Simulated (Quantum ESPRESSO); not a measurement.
TiSe:

```
Se Ti
1.0
     3.55900    0.00000    0.00000
    -1.77950    3.08218    0.00000
     0.00000    0.00000    6.22000
Se Ti
2 2
Direct
  0.66667 0.33333 0.75000
  0.33333 0.66667 0.25000
  0.00000 0.00000 0.50000
  0.00000 0.00000 0.00000
```

Base run:

- Program: Quantum ESPRESSO 7.5
- Functional: PBEsol
- Potentials or basis: GBRV 1.5 PBEsol
- Cutoff: 612 eV
- Density cutoff: 4898 eV
- k mesh: 9 × 9 × 5
- Occupations: fermi-dirac, width 0.05 eV
- Spin: no spin polarisation

Its results: band gap on the k mesh none (metal or under the smearing width); pressure -0.7 GPa.

The run is repeated on the same cell with these changes: functional from PBEsol to LDA; potentials or basis from GBRV 1.5 PBEsol to GBRV 1.5 LDA. What comes out?

Band gap on the k mesh none (metal or under the smearing width); pressure -3.9 GPa.

Wall-clock times with 4 atoms in the input: PBEsol single point, 31 s; LDA band structure, 89 s. They ran on 2 MPI ranks of Arm Neoverse V2. Each time covers all that its run computed. The hosts were shared, so the times are rough.
